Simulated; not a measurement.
# MgPt: one candidate structure

Where does MgPt go from the start given, wurtzite type (P6_3mc, No. 186)?

Method: DFT PBE, scalar-relativistic, plane waves, PAW.

### Step 1. Starting point

Symmetry: P6_3mc, No. 186, hexagonal system. Conventional cell: a = 3.647 Å, b = 3.647 Å, c = 5.841 Å, α = 90.00°, β = 90.00°, γ = 120.00°. Around Mg (site symmetry 3m) lie 4 Pt at 2.22 to 2.23 Å. Pt (site symmetry 3m) has 4 Mg at 2.22 to 2.23 Å as nearest neighbours.

As a file:

```xyz
4
Lattice="3.6473 0.0000 0.0000 -1.8236 3.1586 0.0000 0.0000 0.0000 5.8410" Properties=species:S:1:pos:R:3 pbc="T T T"
Mg    0.0000    2.1058    0.0000
Mg    1.8236    1.0529    2.9205
Pt    0.0000    2.1058    2.2318
Pt    1.8236    1.0529    5.1523
```

### Step 2. Quick check of gap, pressure and forces

File input.yaml:

```yaml
crystal:
  lattice:
    - [3.6472826667, 0.0, 0.0]
    - [-1.8236413333, 3.1586394441, 0.0]
    - [0.0, 0.0, 5.8409974133]
  atoms:
    - { symbol: Mg, position: [0.3333333333, 0.6666666667, 0.0] }
    - { symbol: Mg, position: [0.6666666667, 0.3333333333, 0.5] }
    - { symbol: Pt, position: [0.3333333333, 0.6666666667, 0.3821] }
    - { symbol: Pt, position: [0.6666666667, 0.3333333333, 0.8821] }
basis:
  ecutwfc: 420
kpoints:
  mp_grid: { grid: [6, 6, 4] }
hamiltonian:
  xc: pbe
scf:
  occupations: { method: gaussian, width: 0.1 }
  lower_state_search: "off"
output:
  forces: true
  stress: true
  eigenvalues: true
```

The run is started by

```
$ dft run input.yaml --threads 1 --pin off --max-ram 2560MiB --backend cpu --events-out ev --progress --plain --runs-dir out
```

What it wrote (excerpt; [...] marks lines left out):

```text
[...]
SCF converged after 7 iterations
Free energy (F): -28889.178402 eV
[...]
E sigma→0 (E₀):  -28889.177260 eV
Entropy (-TS):   -0.002285 eV (-0.571 meV/atom)
Fermi energy:    12.952895 eV
[...]
--- Forces (eV/Å), atoms counted from 1 ---
  atom   1  Mg    -0.00000000     0.00000000    -0.10899925
  atom   2  Mg     0.00000000    -0.00000000    -0.10899925
  atom   3  Pt     0.00000000    -0.00000000     0.10895758
  atom   4  Pt    -0.00000000     0.00000000     0.10895758
[...]
--- Stress (GPa, compression-positive) ---
       51.963637      -0.000000       0.000000
       -0.000000      51.963637      -0.000000
        0.000000       0.000000      45.582454
  P = ⅓ Tr σ = 49.8366 GPa (498.366 kbar)
--- Band table (eV; the first three rows and the last of 21) ---
[...]
```

It took 4.3 s on 1 thread of Arm Neoverse V2, shared host; peak memory 0.29 GiB.

Read-out: pressure 49.8 GPa, largest force 0.11 eV/Å, gap on this mesh none (metal). With stress or forces this large, a rough relaxation on a coarse mesh goes ahead of the careful one.

### Step 3. Rough relaxation on the coarse mesh

input.yaml: that of step 2 with these lines changed.

```diff
@@ -23 +23,6 @@
   eigenvalues: true
+relax:
+  adjacent_minimum: "off"
+  f_tol: 0.04
+  max_steps: 70
+  cell: { stress_tol: 0.4 }
```

The run is started by

```
$ dft run input.yaml --threads 1 --pin off --max-ram 2560MiB --backend cpu --events-out ev --progress --plain --runs-dir out
```

What it wrote:

```text
Warning: RAYON_NUM_THREADS=1 ignored (pool sized by the plan → 1); use --threads N
Engine: dft, aarch64-unknown-linux-gnu
Pseudopotentials: kind: paw
Pseudopotential: Mg, paw, valence charge 10, recommended cutoff 420 eV (normal), Mg.paw
Pseudopotential: Pt, paw, valence charge 18, recommended cutoff 420 eV (normal), Pt.paw
Functional definition: PBE
  parameter kappa = 0.804
  parameter beta = 0.06672455060314922
  exchange = pbe_x(kappa = kappa, mu = beta*pi^2/3)
  correlation = pbe_c(beta = beta)
Crystal: 4 atoms, lattice volume = 67.291 Å³
Basis set: ecut = 420 eV, 1315 PW (Γ), exchange–correlation on 50×50×80 points (8 copies of the dense FFT grid, shifted against one another)
Bands: 34, of which v1, the nominal top of the filled ones, is band 28 counted from 1 (27 counted from 0)
Symmetry: 12 space group operations
Space group: P63mc (ITA 186), of the structure as read, at distance tolerance 4.1e-5 Å
k-points: 21 of 144 (time reversal used)
Non-local potential: Mg, projectors of the file, l = 0: 3, l = 1: 2, l = 2: 1
Non-local potential: Pt, projectors of the file, l = 0: 3, l = 1: 2, l = 2: 2, l = 3: 1
PAW form: soft (Blöchl's): semilocal exchange-correlation on the pseudo side does not see the compensation charge
PAW one-centre angular grid: Mg, 110 points (default); XC on 64 Gauss nodes
PAW one-centre angular grid: Pt, 590 points (default); XC on 64 Gauss nodes
Initial density: superposition of atomic densities (neutral atoms: chi_scale 0, normalization atom), corrected by the library's trained network
Initial wavefunctions: pseudopotential atomic-orbital guess
Functional: x = pbe(κ = 0.804, μ = 0.2195149727645171), c = pbe(β = 0.06672455060314922)
SCF iter   1: F=—  HF=-28889.184125 eV  |F-HF|=—  |Δ(HF+E_count)|=         —  Δρ=6.98e-3  dr2=5.37e-2  ethr=1.77e-3  ⟨swp⟩=5.8  Hψ=2756  notcnv=0  defer=4
preconditioner: auto → Resta (q_TF=auto, 2.646 Å⁻¹)  ε∞=8.7  [insulator: Δε(μ)=0.261 eV  Ē_g=7.974 eV  σ=0.100 eV  W_gap=0.87  n_scr=22 (ndim 8)  ℏωp=22.2 eV  f_vac=0.006  D(μ)=0.44/eV (n_scr^D=2)  ε∞_Penn≈8.7]
SCF iter   2: F=—  HF=-28889.178307 eV  |F-HF|=—  |Δ(HF+E_count)|=   5.82e-3  Δρ=2.43e-3  dr2=4.74e-3  ethr=9.59e-5  ⟨swp⟩=2.0  Hψ=1065  notcnv=0  defer=5
SCF iter   3: F=—  HF=-28889.178255 eV  |F-HF|=—  |Δ(HF+E_count)|=   5.15e-5  Δρ=1.19e-3  dr2=8.38e-4  ethr=8.46e-6  ⟨swp⟩=2.2  Hψ=838  notcnv=0  defer=5
SCF iter   4: F=—  HF=-28889.178271 eV  |F-HF|=—  |Δ(HF+E_count)|=   1.60e-5  Δρ=1.90e-4  dr2=2.40e-5  ethr=1.50e-6  ⟨swp⟩=2.2  Hψ=1169  notcnv=0  defer=5
SCF iter   5: F=—  HF=-28889.178401 eV  |F-HF|=—  |Δ(HF+E_count)|=   1.30e-4  Δρ=5.23e-5  dr2=1.98e-6  ethr=4.29e-8  ⟨swp⟩=2.1  Hψ=947  notcnv=0  defer=5
SCF iter   6: F=—  HF=-28889.178402 eV  |F-HF|=—  |Δ(HF+E_count)|=   8.39e-7  Δρ=1.55e-5  dr2=1.58e-7  ethr=3.53e-9  ⟨swp⟩=2.0  Hψ=1226  notcnv=0  defer=5
SCF iter   7: F=-28889.178402 eV  HF=-28889.178402 eV  |F-HF|=1.98e-9  |Δ(HF+E_count)|=   6.75e-8  Δρ=5.53e-6  dr2=2.07e-8  ethr=1.79e-10  ⟨swp⟩=8.0  Hψ=2688  notcnv=0
SCF 1 converged in 7 iterations: F = -28889.178402 eV  dr2 = 2.07e-8
relax step   1: F+E_penalty+E_count = -28889.17840211 eV  Δ(F+E_penalty+E_count) = +0.000e0 eV  max|allowed force component| = 1.090e-1 eV/Å  Δτ_max = 0.0000 Å  P = +49.837 GPa  Ω = 67.291 Å³  (7 SCF iters, dr2 threshold 1.00e-7 eV, accepted)
Crystal: 4 atoms, lattice volume = 77.182 Å³
Basis set: ecut = 420 eV, 1485 PW (Γ), exchange–correlation on 50×50×80 points (8 copies of the dense FFT grid, shifted against one another)
Initial density: handed on by an earlier stage of this run
Initial wavefunctions: those handed on with the density
iter 1 solved again at ethr=7.53e-5 eV; its pass at ethr=3.10e-3 eV (dr2=4.22e-2 eV) is discarded
SCF iter   1: F=—  HF=-28891.453253 eV  |F-HF|=—  |Δ(HF+E_count)|=         —  Δρ=6.96e-3  dr2=4.34e-2  ethr=7.53e-5  ⟨swp⟩=1.1  Hψ=3885  notcnv=0
preconditioner: auto → Resta (q_TF=auto, 2.586 Å⁻¹)  ε∞=9.4  [insulator: Δε(μ)=0.409 eV  Ē_g=7.124 eV  σ=0.100 eV  W_gap=0.90  n_scr=22 (ndim 8)  ℏωp=20.7 eV  f_vac=0.029  D(μ)=0.42/eV (n_scr^D=0)  ε∞_Penn≈9.4]
SCF iter   2: F=—  HF=-28891.439857 eV  |F-HF|=—  |Δ(HF+E_count)|=   1.34e-2  Δρ=3.61e-3  dr2=7.24e-3  ethr=7.53e-5  ⟨swp⟩=2.0  Hψ=1080  notcnv=0
SCF iter   3: F=—  HF=-28891.437786 eV  |F-HF|=—  |Δ(HF+E_count)|=   2.07e-3  Δρ=1.22e-3  dr2=1.41e-3  ethr=1.29e-5  ⟨swp⟩=2.2  Hψ=910  notcnv=0
SCF iter   4: F=—  HF=-28891.437446 eV  |F-HF|=—  |Δ(HF+E_count)|=   3.40e-4  Δρ=3.43e-4  dr2=1.61e-4  ethr=2.53e-6  ⟨swp⟩=2.4  Hψ=1042  notcnv=0
SCF iter   5: F=—  HF=-28891.437624 eV  |F-HF|=—  |Δ(HF+E_count)|=   1.78e-4  Δρ=1.20e-4  dr2=1.18e-5  ethr=2.88e-7  ⟨swp⟩=2.0  Hψ=1193  notcnv=0
SCF iter   6: F=—  HF=-28891.437623 eV  |F-HF|=—  |Δ(HF+E_count)|=   9.72e-7  Δρ=4.33e-5  dr2=1.51e-6  ethr=2.11e-8  ⟨swp⟩=2.0  Hψ=1235  notcnv=0
SCF iter   7: F=-28891.437624 eV  HF=-28891.437624 eV  |F-HF|=3.01e-8  |Δ(HF+E_count)|=   1.19e-6  Δρ=1.34e-5  dr2=1.37e-7  ethr=7.14e-10  ⟨swp⟩=5.3  Hψ=2894  notcnv=0
SCF 2 converged in 7 iterations: F = -28891.437624 eV  dr2 = 1.37e-7
relax step   2: F+E_penalty+E_count = -28891.43762418 eV  Δ(F+E_penalty+E_count) = -2.259e0 eV  max|allowed force component| = 1.240e-1 eV/Å  Δτ_max = 0.0041 Å  P = +25.415 GPa  Ω = 77.182 Å³  energy of the carried Pulay correction = -2.514e-3 eV  (7 SCF iters, dr2 threshold 4.00e-7 eV, accepted)
Crystal: 4 atoms, lattice volume = 87.155 Å³
Basis set: ecut = 420 eV, 1713 PW (Γ), exchange–correlation on 50×50×80 points (8 copies of the dense FFT grid, shifted against one another)
iter 1 solved again at ethr=1.18e-4 eV; its pass at ethr=3.10e-3 eV (dr2=6.58e-2 eV) is discarded
SCF iter   1: F=—  HF=-28892.585491 eV  |F-HF|=—  |Δ(HF+E_count)|=         —  Δρ=7.58e-3  dr2=6.91e-2  ethr=1.18e-4  ⟨swp⟩=1.1  Hψ=3700  notcnv=0
preconditioner: auto → Resta (q_TF=auto, 2.534 Å⁻¹)  ε∞=10.0  [insulator: Δε(μ)=0.146 eV  Ē_g=6.485 eV  σ=0.100 eV  W_gap=0.59  n_scr=22 (ndim 8)  ℏωp=19.5 eV  f_vac=0.049  D(μ)=0.26/eV (n_scr^D=0)  ε∞_Penn≈10.0]
SCF iter   2: F=—  HF=-28892.566417 eV  |F-HF|=—  |Δ(HF+E_count)|=   1.91e-2  Δρ=3.54e-3  dr2=9.25e-3  ethr=1.18e-4  ⟨swp⟩=2.0  Hψ=1073  notcnv=0
SCF iter   3: F=—  HF=-28892.563891 eV  |F-HF|=—  |Δ(HF+E_count)|=   2.53e-3  Δρ=1.45e-3  dr2=2.26e-3  ethr=1.65e-5  ⟨swp⟩=1.8  Hψ=766  notcnv=0
SCF iter   4: F=—  HF=-28892.563251 eV  |F-HF|=—  |Δ(HF+E_count)|=   6.40e-4  Δρ=3.54e-4  dr2=2.21e-4  ethr=4.03e-6  ⟨swp⟩=2.2  Hψ=907  notcnv=0
SCF iter   5: F=—  HF=-28892.563357 eV  |F-HF|=—  |Δ(HF+E_count)|=   1.06e-4  Δρ=9.36e-5  dr2=8.70e-6  ethr=3.95e-7  ⟨swp⟩=2.1  Hψ=982  notcnv=0
SCF iter   6: F=—  HF=-28892.563364 eV  |F-HF|=—  |Δ(HF+E_count)|=   7.12e-6  Δρ=3.50e-5  dr2=1.62e-6  ethr=1.55e-8  ⟨swp⟩=2.3  Hψ=1179  notcnv=0
SCF iter   7: F=-28892.563365 eV  HF=-28892.563365 eV  |F-HF|=7.11e-8  |Δ(HF+E_count)|=   1.11e-6  Δρ=1.09e-5  dr2=1.17e-7  ethr=7.14e-10  ⟨swp⟩=5.4  Hψ=2740  notcnv=0
SCF 3 converged in 7 iterations: F = -28892.563365 eV  dr2 = 1.17e-7
relax step   3: F+E_penalty+E_count = -28892.56336505 eV  Δ(F+E_penalty+E_count) = -1.126e0 eV  max|allowed force component| = 1.156e-1 eV/Å  Δτ_max = 0.0117 Å  P = +11.147 GPa  Ω = 87.155 Å³  energy of the carried Pulay correction = -4.726e-3 eV  (7 SCF iters, dr2 threshold 4.00e-7 eV, accepted)
[... from here on, the SCF cycles and remarks between the steps are left out ...]
relax step   4: F+E_penalty+E_count = -28892.98502622 eV  Δ(F+E_penalty+E_count) = -4.217e-1 eV  max|allowed force component| = 1.393e-1 eV/Å  Δτ_max = 0.0303 Å  P = +2.508 GPa  Ω = 95.780 Å³  energy of the carried Pulay correction = -6.425e-3 eV  (8 SCF iters, dr2 threshold 4.00e-7 eV, accepted)
relax step   5: F+E_penalty+E_count = -28893.15362153 eV  Δ(F+E_penalty+E_count) = -1.686e-1 eV  max|allowed force component| = 3.216e-1 eV/Å  Δτ_max = 0.0752 Å  P = -2.432 GPa  Ω = 98.635 Å³  energy of the carried Pulay correction = -6.949e-3 eV  (8 SCF iters, dr2 threshold 4.00e-7 eV, accepted)
relax step   6: F+E_penalty+E_count = -28893.34834264 eV  Δ(F+E_penalty+E_count) = -1.947e-1 eV  max|allowed force component| = 5.216e-1 eV/Å  Δτ_max = 0.0616 Å  P = -3.588 GPa  Ω = 96.405 Å³  energy of the carried Pulay correction = -6.541e-3 eV  (6 SCF iters, dr2 threshold 4.00e-7 eV, accepted)
relax step   7: F+E_penalty+E_count = -28893.59059442 eV  Δ(F+E_penalty+E_count) = -2.423e-1 eV  max|allowed force component| = 6.245e-1 eV/Å  Δτ_max = 0.0665 Å  P = -4.314 GPa  Ω = 93.465 Å³  energy of the carried Pulay correction = -5.986e-3 eV  (6 SCF iters, dr2 threshold 4.00e-7 eV, accepted)
relax step   8: F+E_penalty+E_count = -28893.78171479 eV  Δ(F+E_penalty+E_count) = -1.911e-1 eV  max|allowed force component| = 2.014e-1 eV/Å  Δτ_max = 0.0782 Å  P = -1.234 GPa  Ω = 88.231 Å³  energy of the carried Pulay correction = -4.948e-3 eV  (7 SCF iters, dr2 threshold 4.00e-7 eV, accepted)
relax step   9: F+E_penalty+E_count = -28893.80727798 eV  Δ(F+E_penalty+E_count) = -2.556e-2 eV  max|allowed force component| = 5.184e-3 eV/Å  Δτ_max = 0.0162 Å  P = +0.531 GPa  Ω = 87.169 Å³  energy of the carried Pulay correction = -4.729e-3 eV  (6 SCF iters, dr2 threshold 4.00e-7 eV, accepted)
relax step  10: F+E_penalty+E_count = -28893.81011880 eV  Δ(F+E_penalty+E_count) = -2.841e-3 eV  max|allowed force component| = 8.827e-4 eV/Å  Δτ_max = 0.0006 Å  P = +0.039 GPa  Ω = 87.466 Å³  energy of the carried Pulay correction = -4.790e-3 eV  (4 SCF iters, dr2 threshold 4.00e-7 eV, accepted)
relax step  11: F+E_penalty+E_count = -28893.97225765 eV  Δ(F+E_penalty+E_count) = -1.621e-1 eV  max|allowed force component| = 8.852e-4 eV/Å  Δτ_max = 0.0000 Å  P = +3.103 GPa  Ω = 87.466 Å³  stress off target by 4.49e0 GPa  SCF on the basis re-selected at this cell (its energy is not comparable with the rows above)  (7 SCF iters)
relax step  12: F+E_penalty+E_count = -28894.02490093 eV  Δ(F+E_penalty+E_count) = -5.264e-2 eV  max|allowed force component| = 8.952e-6 eV/Å  Δτ_max = 0.0001 Å  P = +1.115 GPa  Ω = 90.185 Å³  energy of the carried Pulay correction = -4.605e-4 eV  (6 SCF iters, dr2 threshold 4.00e-7 eV, accepted)
relax step  13: F+E_penalty+E_count = -28894.03331821 eV  Δ(F+E_penalty+E_count) = -8.417e-3 eV  max|allowed force component| = 4.355e-5 eV/Å  Δτ_max = 0.0000 Å  P = +0.117 GPa  Ω = 91.781 Å³  energy of the carried Pulay correction = -7.958e-4 eV  (6 SCF iters, dr2 threshold 4.00e-7 eV, accepted)
Basis set: ecut = 420 eV, 1811 PW (Γ), exchange–correlation on 64×64×72 points (8 copies of the dense FFT grid, shifted against one another)
iter 1 solved again at ethr=3.87e-7 eV; its pass at ethr=3.10e-3 eV (dr2=2.17e-4 eV) is discarded
SCF iter   1: F=—  HF=-28894.033689 eV  |F-HF|=—  |Δ(HF+E_count)|=         —  Δρ=1.04e-4  dr2=9.46e-7  ethr=3.87e-7  ⟨swp⟩=3.0  Hψ=4319  notcnv=0
preconditioner: auto → LDOS  [metal: Δε(μ)=0.106 eV  Ē_g=6.339 eV  σ=0.100 eV  W_gap=0.48  n_scr=22 (ndim 8)  ℏωp=19.0 eV  f_vac=0.098  D(μ)=0.84/eV (n_scr^D=2)  β→1.0]
SCF iter   2: F=—  HF=-28894.033835 eV  |F-HF|=—  |Δ(HF+E_count)|=   1.46e-4  Δρ=1.80e-5  dr2=2.42e-7  ethr=1.69e-9  ⟨swp⟩=2.0  Hψ=1310  notcnv=0
SCF iter   3: F=—  HF=-28894.033835 eV  |F-HF|=—  |Δ(HF+E_count)|=   8.36e-8  Δρ=1.12e-5  dr2=1.59e-7  ethr=4.32e-10  ⟨swp⟩=2.0  Hψ=1304  notcnv=0
SCF iter   4: F=—  HF=-28894.033835 eV  |F-HF|=—  |Δ(HF+E_count)|=   2.64e-8  Δρ=2.99e-6  dr2=1.09e-8  ethr=2.85e-10  ⟨swp⟩=2.0  Hψ=892  notcnv=0
SCF iter   5: F=-28894.033835 eV  HF=-28894.033835 eV  |F-HF|=4.66e-10  |Δ(HF+E_count)|=  5.24e-10  Δρ=8.04e-7  dr2=7.98e-10  ethr=4.57e-12  ⟨swp⟩=4.6  Hψ=2402  notcnv=0
SCF 14 converged in 5 iterations: F = -28894.033835 eV  dr2 = 7.98e-10
relax step  14: F+E_penalty+E_count = -28894.03383538 eV  Δ(F+E_penalty+E_count) = -5.172e-4 eV  max|allowed force component| = 4.741e-5 eV/Å  Δτ_max = 0.0000 Å  P = +0.097 GPa  Ω = 91.781 Å³  stress off target by 1.77e-1 GPa  SCF on the basis re-selected at this cell (its energy is not comparable with the rows above)  (5 SCF iters)
basis re-selected at this cell: Δ(F+E_penalty+E_count) = -5.172e-4 eV, ΔP = -0.020 GPa vs the last step (what re-selecting the basis moved, of the pressure what is left beyond the Pulay correction that the steps carried, after the strain that the cell walked since its last selection, with what the two solves' SCF thresholds leave and, on support functions, any second-order correction that the steps lacked; it is no measure of the basis error at this ecutwfc). The dense FFT grid was sized anew with the basis: this SCF ran on 32×32×36 points, the steps before it on 30×30×36, so part of this shift can come from that change (see relax.cell in the input reference). This SCF's stress stands 1.77e-1 GPa from its target on what of the cell is left free (relax.cell.stress_tol is 4.00e-1 GPa) and its largest allowed force component is 4.74e-5 eV/Å (relax.f_tol is 4.00e-2 eV/Å): within both
SCF converged after 5 iterations
Free energy (F): -28894.033835 eV
Harris-Foulkes:  -28894.033835 eV  (|F-HF|=4.66e-10)
Internal energy: -28894.029631 eV  (E = F + TS)
E sigma→0 (E₀):  -28894.031733 eV
Entropy (-TS):   -0.004204 eV (-1.051 meV/atom)
Fermi energy:    8.817974 eV
--- Per-component energies (eV) ---
  E_band       = -1367.037200
  E_kinetic    = 1435.029626
  E_local      = -8354.123490  (includes V_loc(G=0)·N_el)
  E_nonlocal   = 594.395762
  E_hartree    = 3137.712280
  E_xc         = -581.210794
  E_vxc        = -679.539142  (∫ρ·V_xc dr)
  E_paw        = -19495.385953  (= ΣΔE_a)
  E_vpaw       = -638.227083  (= ΣTr[D̂ρ^β])
  E_aug_tail   = 0.000393  (compensation charges beyond the density's cutoff)
  E_ewald      = -5630.447454
  E_smearing   = -0.004204  (= −TS)
  E_closure    = 0.000000  (closes the sum)
  Σ components = -28894.033835   (vs F -28894.033835, Δ=0.00e0)
--- Forces (eV/Å), atoms counted from 1 ---
  atom   1  Mg     0.00000000     0.00000000     0.00004026
  atom   2  Mg    -0.00000000    -0.00000000     0.00004026
  atom   3  Pt    -0.00000000     0.00000000    -0.00005455
  atom   4  Pt    -0.00000000     0.00000000    -0.00005455
  max |Σ_I F_I| component: 2.86e-5 eV/Å
--- Stress (GPa, compression-positive) ---
        0.177413      -0.000000       0.000000
       -0.000000       0.177413       0.000000
        0.000000       0.000000      -0.063616
  P = ⅓ Tr σ = 0.0971 GPa (0.971 kbar)
--- Band table (eV; the first three rows and the last of 21) ---
  k-point 0: bands = ["-88.2611", "-88.2608", "-66.0600", "-66.0597", "-42.6032", "-42.5917", "-42.5220", "-42.5220", "-42.5171", "-42.5171", "-32.8199", "-32.8199", "-32.8187", "-32.8187", "-32.8136", "-32.8105", "2.4469", "5.2406", "6.4240", "6.4240", "6.5106", "6.5106", "6.5718", "6.5718", "6.7725", "7.4781", "7.4781", "8.7663", "9.1939", "13.0570", "13.0570", "15.4822", "15.4822", "16.4018"]
  k-point 1: bands = ["-88.2611", "-88.2608", "-66.0599", "-66.0598", "-42.6010", "-42.5928", "-42.5213", "-42.5213", "-42.5178", "-42.5178", "-32.8198", "-32.8198", "-32.8189", "-32.8189", "-32.8145", "-32.8124", "2.8546", "5.1779", "6.1714", "6.1714", "6.3818", "6.3818", "6.6402", "6.6579", "6.9466", "6.9466", "7.5382", "7.5382", "12.0073", "13.3606", "13.3606", "15.1471", "15.1471", "16.0998"]
  k-point 2: bands = ["-88.2609", "-88.2609", "-66.0599", "-66.0599", "-42.5964", "-42.5964", "-42.5196", "-42.5196", "-42.5196", "-42.5196", "-32.8193", "-32.8193", "-32.8193", "-32.8193", "-32.8149", "-32.8149", "4.0041", "4.0041", "6.1573", "6.1573", "6.1573", "6.1573", "6.3216", "6.3216", "7.3868", "7.3868", "7.3868", "7.3868", "14.2126", "14.2126", "14.2126", "14.2126", "14.6821", "14.6821"]
  k-point 20: bands = ["-88.2609", "-88.2609", "-66.0599", "-66.0599", "-42.5966", "-42.5966", "-42.5201", "-42.5201", "-42.5190", "-42.5190", "-32.8211", "-32.8211", "-32.8187", "-32.8187", "-32.8145", "-32.8145", "5.3018", "5.3018", "6.0938", "6.0938", "6.4199", "6.4199", "6.6451", "6.6451", "6.7932", "6.7932", "8.2632", "8.2632", "8.9572", "8.9572", "10.8062", "10.8062", "17.9438", "17.9438"]
--- Relaxed structure (12 steps of the walk, 12 accepted, 2 SCFs on fresh bases) ---
  F+E_penalty+E_count = -28894.03383538 eV   max|allowed force component| = 4.741e-5 eV/Å   (the final SCF, on the basis selected at the relaxed cell)
  cell:  # Å, volume = 91.7806 Å³
    - [4.501821261528487, -3.563110684172868e-11, 1.1894600152848972e-33]
    - [-2.250910630733386, 3.898691575798394, -2.2504310128087512e-33]
    - [-1.889708024402387e-33, 6.771749683007173e-34, 5.229301349947368]
  atoms:
    - { symbol: Mg, position: [0.33333333333333337, 0.6666666666666666, -0.05895075690090675] }
    - { symbol: Mg, position: [0.6666666666666667, 0.3333333333333333, 0.44104924309909327] }
    - { symbol: Pt, position: [0.33333333333333337, 0.6666666666666666, 0.4410507569009068] }
    - { symbol: Pt, position: [0.6666666666666667, 0.3333333333333333, 0.9410507569009067] }
```

Run time: 72 s. Hardware: 1 thread of Arm Neoverse V2, shared host; peak memory 0.34 GiB.

Step by step:

```csv
step,energy from step 1 (eV/cell),largest force component (eV/Å),pressure (GPa),volume (Å³)
1,0.0000,0.1090,49.84,67.29
2,-2.2592,0.1240,25.41,77.18
3,-3.3850,0.1156,11.15,87.16
4,-3.8066,0.1393,2.51,95.78
5,-3.9752,0.3216,-2.43,98.64
6,-4.1699,0.5216,-3.59,96.40
7,-4.4122,0.6245,-4.31,93.46
8,-4.6033,0.2014,-1.23,88.23
9,-4.6289,0.0052,0.53,87.17
10,-4.6317,0.0009,0.04,87.47
11,-4.7939,0.0009,3.10,87.47
12,-4.8465,0.0000,1.12,90.19
13,-4.8549,0.0000,0.12,91.78
14,-4.8554,0.0000,0.10,91.78
```

Step 1 is the start. Steps 11, 14 each repeat the geometry before them on a plane-wave basis chosen anew, so the energy can jump there without any move.

|  | before | after | change |
| --- | --- | --- | --- |
| a (Å) | 3.647 | 4.502 | +23.4 % |
| b (Å) | 3.647 | 4.502 | +23.4 % |
| c (Å) | 5.841 | 5.229 | -10.5 % |
| volume (Å³/atom) | 16.82 | 22.95 | +36.4 % |
| shortest distance (Å) | 2.216 | 2.599 | +17.3 % |
| space group (0.01 Å) | P6_3mc | P6_3/mmc | changed |

(Part 1 of 2 ends here.)
